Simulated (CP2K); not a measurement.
**C2H4BFO2 (SMILES BC(F)OC=O) at PM6**

What is the energy change on altering one bond length of C2H4BFO2 at PM6? 

Program for the calculation: CP2K 2026.2.

3 further runs of the same task are left out: 2 that didn't finish, 1 set aside as unsound or not needed.

**1. Starting point**

The species is C2H4BFO2 (10 atoms), meant as a singlet with charge 0. As SMILES, `BC(F)OC=O`. The shape is that of a GFN2-xTB optimisation. This is one conformer, not always the lowest.

Bond lengths: B1–C2 1.577 Å, C2–F3 1.379 Å, C2–O4 1.420 Å, O4–C5 1.330 Å, C5–O6 1.192 Å, B1–H7 1.163 Å, B1–H8 1.163 Å, C2–H9 1.114 Å, C5–H10 1.101 Å. Some angles: B1–C2–F3 115.2°, B1–C2–O4 115.6°, F3–C2–O4 106.3°, C2–O4–C5 117.6°, O4–C5–O6 126.6°, B1–C2–H9 106.6°, F3–C2–H9 104.8°, O4–C2–H9 107.6°, C2–B1–H7 118.0°, C2–B1–H8 118.7°.

**2. Energy and forces at PM6**

Input file gas.inp:

```
&GLOBAL
  PROJECT gas
  RUN_TYPE ENERGY_FORCE
  PRINT_LEVEL MEDIUM
&END GLOBAL

&FORCE_EVAL
  METHOD Quickstep
  &DFT
    &QS
      METHOD PM6
      EPS_DEFAULT 1.0E-10
      &SE
        &COULOMB
          CUTOFF [angstrom] 50
          RC_RANGE [angstrom] 0
        &END COULOMB
        &EXCHANGE
          CUTOFF [angstrom] 50
          RC_RANGE [angstrom] 0
        &END EXCHANGE
      &END SE
    &END QS
    &POISSON
      PERIODIC NONE
      POISSON_SOLVER ANALYTIC
    &END POISSON
    &SCF
      SCF_GUESS ATOMIC
      EPS_SCF 1.0E-06
      MAX_SCF 30
      &OT
        MINIMIZER DIIS
        PRECONDITIONER FULL_ALL
      &END OT
      &OUTER_SCF
        EPS_SCF 1.0E-06
        MAX_SCF 5
      &END OUTER_SCF
    &END SCF
    &PRINT
      &MOMENTS
        PERIODIC F
        REFERENCE COM
        MAX_MOMENT 1
      &END MOMENTS
      &MO_CUBES
        NLUMO 1
        NHOMO -1
        WRITE_CUBE F
      &END MO_CUBES
      &HIRSHFELD OFF
      &END HIRSHFELD
    &END PRINT
  &END DFT
  &SUBSYS
    &CELL
      ABC 9.9 12.9 11.2
      PERIODIC NONE
    &END CELL
    &COORD
      B      0.231630    -1.763060     0.204740
      C      0.014180    -0.238620     0.547070
      F      0.359480     0.131090     1.829500
      O      0.657810     0.682380    -0.320920
      C     -0.072870     1.676810    -0.816240
      O     -1.245900     1.835520    -0.674030
      H      0.285330    -2.068640    -0.916520
      H      0.267100    -2.530860     1.077020
      H     -1.082140    -0.051660     0.482180
      H      0.585390     2.327050    -1.412780
    &END COORD
    &TOPOLOGY
      &CENTER_COORDINATES
      &END CENTER_COORDINATES
    &END TOPOLOGY
  &END SUBSYS
  &PRINT
    &FORCES ON
    &END FORCES
  &END PRINT
&END FORCE_EVAL
```

Command:

```console
$ OMP_NUM_THREADS=1 cp2k.psmp gas.inp > gas.out
```

The program printed, cut to the lines that bear on the results:

```text
CP2K| version string:                                       CP2K version 2026.2
[...]
 GLOBAL| Method name                                                        CP2K
[...]
 GLOBAL| Run type                                                   ENERGY_FORCE
[...]
                             - Atoms:                                         10
[...]
                             - Spherical basis functions:                     28
[...]
 Number of electrons:                                                         34
[...]
     1 OT DIIS     0.15E+00    0.0     0.35910260       -44.6286259236 -4.46E+01
[...]
     8 OT DIIS     0.15E+00    0.0     0.00000056       -51.7347004809 -3.13E-10
  *** SCF run converged in     8 steps ***
  Core-core repulsion energy [eV]:                           2834.49929536272930
  Core Hamiltonian energy [eV]:                             -2323.40552768027737
  Two-electron integral energy [eV]:                        -3837.73312234675859
  Electronic energy [eV]:                                   -4242.27208885365781
  Total energy [eV]:                                        -1407.77279349092782
  Atomic reference energy [eV]:                              1403.06720519573560
  Heat of formation [kcal/mol]:                              -108.51345255600630
[...]
 SE_DIPOLE| Moment [Debye]         -0.84818694       1.43839427       1.30368894
 SE_DIPOLE| Derivative [a.u.]       0.00000000       0.00000000       0.00000000
 *** WARNING in qs_scf_post_se.F:140 :: Printing of MO cube files not ***
 *** implemented for Semi-Empirical method.                           ***
 ENERGY| Total FORCE_EVAL ( QS ) energy [hartree]            -51.734700480977324
 FORCES| Atomic forces [hartree/bohr]
 FORCES|   Atom     x               y               z               |f|
 FORCES|      1  8.09803406E-03  7.70096779E-03  9.80180315E-04   1.12180129E-02
 FORCES|      2 -1.14684227E-02 -4.85864886E-03  2.38422542E-02   2.68995218E-02
 FORCES|      3  4.45103250E-03 -2.10971460E-03 -2.23560890E-02   2.28922978E-02
 FORCES|      4  2.67712278E-02 -2.53215366E-02  1.73080264E-02   4.07117506E-02
 FORCES|      5  9.77322390E-03  3.98639279E-02 -2.83023464E-02   4.98565088E-02
 FORCES|      6 -2.95502337E-02 -2.19928015E-03  8.19575866E-03   3.07444890E-02
 FORCES|      7 -3.63077383E-04 -1.21563569E-03 -1.07128669E-02   1.07877298E-02
 FORCES|      8 -1.10919087E-03 -6.38484678E-03  9.48113841E-03   1.14842744E-02
 FORCES|      9 -1.13093584E-02 -3.40422659E-03  1.34636853E-03   1.18870961E-02
 FORCES|     10  4.70676476E-03 -2.07100641E-03  2.17575836E-04   5.14684770E-03
 FORCES| Sum     1.20389809E-15 -5.48172618E-16  5.27355937E-16
 FORCES| Total atomic force                                       1.42406746E-15
[...]
```

Wall time 0.42 s (1 thread of Arm Neoverse V2, shared host).

**3. The distorted shape**

Input file job.inp:

```
&GLOBAL
   PROJECT_NAME job
   RUN_TYPE ENERGY_FORCE
   PRINT_LEVEL MEDIUM
&END GLOBAL

&FORCE_EVAL
   METHOD QS
   &DFT
      &QS
         METHOD PM6
         EPS_DEFAULT 1.0E-10
         &SE
            &COULOMB
               CUTOFF [angstrom] 50
               RC_RANGE [angstrom] 0
            &END COULOMB
            &EXCHANGE
               CUTOFF [angstrom] 50
               RC_RANGE [angstrom] 0
            &END EXCHANGE
         &END SE
      &END QS
      &POISSON
         PERIODIC NONE
         POISSON_SOLVER ANALYTIC
      &END POISSON
      &SCF
         SCF_GUESS ATOMIC
         EPS_SCF 1.0E-06
         MAX_SCF 30
         &OT
            MINIMIZER DIIS
            PRECONDITIONER FULL_ALL
         &END OT
         &OUTER_SCF
            EPS_SCF 1.0E-06
            MAX_SCF 5
         &END OUTER_SCF
      &END SCF
      &PRINT
         &MOMENTS
            PERIODIC F
            REFERENCE COM
            MAX_MOMENT 1
         &END MOMENTS
         &MO_CUBES
            NLUMO 1
            NHOMO -1
            WRITE_CUBE F
         &END MO_CUBES
         &HIRSHFELD OFF
         &END HIRSHFELD
      &END PRINT
   &END DFT
   &SUBSYS
      &CELL
         ABC 9.9 12.9 11.4
         PERIODIC NONE
      &END CELL
      &COORD
         B      0.199411    -1.579720     0.877466
         C     -0.018039    -0.055280     1.219796
         F      0.327261     0.314430     2.502226
         O      0.625591     0.865720     0.351806
         C     -0.105089     1.860150    -0.143514
         O     -1.278119     2.018860    -0.001304
         H      0.285330    -2.068640    -0.916520
         H      0.234881    -2.347520     1.749746
         H     -1.114359     0.131680     1.154906
         H      0.553171     2.510390    -0.740054
      &END COORD
      &TOPOLOGY
         &CENTER_COORDINATES
         &END CENTER_COORDINATES
      &END TOPOLOGY
   &END SUBSYS
   &PRINT
      &FORCES ON
      &END FORCES
   &END PRINT
&END FORCE_EVAL
```

Command:

```console
$ OMP_NUM_THREADS=1 cp2k.psmp -i job.inp -o job.out
```

The program printed, cut to the lines that bear on the results:

```text
CP2K| version string:                                       CP2K version 2026.2
[...]
 GLOBAL| Method name                                                        CP2K
[...]
 GLOBAL| Run type                                                   ENERGY_FORCE
[...]
                             - Atoms:                                         10
[...]
                             - Spherical basis functions:                     28
[...]
 Number of electrons:                                                         34
[...]
     1 OT DIIS     0.15E+00    0.0     0.35282005       -44.7454680459 -4.47E+01
[...]
     9 OT DIIS     0.15E+00    0.0     0.00000034       -51.6258542338 -1.38E-10
  *** SCF run converged in     9 steps ***
  Core-core repulsion energy [eV]:                           2811.56350285598819
  Core Hamiltonian energy [eV]:                             -2319.78905498691029
  Two-electron integral energy [eV]:                        -3793.17076869351695
  Electronic energy [eV]:                                   -4216.37443933366922
  Total energy [eV]:                                        -1404.81093647768057
  Atomic reference energy [eV]:                              1403.06720519573560
  Heat of formation [kcal/mol]:                               -40.21140181921480
[...]
 SE_DIPOLE| Moment [Debye]         -0.89305323       1.57814171       1.61435384
 SE_DIPOLE| Derivative [a.u.]       0.00000000       0.00000000       0.00000000
 *** WARNING in qs_scf_post_se.F:140 :: Printing of MO cube files not ***
 *** implemented for Semi-Empirical method.                           ***
 ENERGY| Total FORCE_EVAL ( QS ) energy [hartree]            -51.625854233777318
[...]
```

Wall time 0.42 s (1 thread of Arm Neoverse V2, shared host).

**4. Outcome**

At PM6:

| quantity | value |
| --- | --- |
| first shape: total energy | -51.73470 Eh |
| first shape: dipole moment | 2.12 D |
| first shape: heat of formation at this unrelaxed shape | -108.5 kcal/mol |
| first shape: largest force on an atom | 2.564 eV/Å |
| distorted shape: total energy | -51.62585 Eh |
| distorted shape: dipole moment | 2.43 D |
| distorted shape: heat of formation at this unrelaxed shape | -40.2 kcal/mol |
| distorted shape: largest force on an atom | 5.336 eV/Å |
| energy change with the B1–H7 bond stretched from 1.163 to 1.861 Å | 2.962 eV |

In words: With the B1–H7 bond stretched from 1.163 to 1.861 Å the energy rises by 2.96 eV (286 kJ/mol). The first shape isn't relaxed at this level, so the change isn't measured from a minimum. The largest force (first shape) is 2.56 eV/Å: the shape isn't a stationary point for this species at this level.
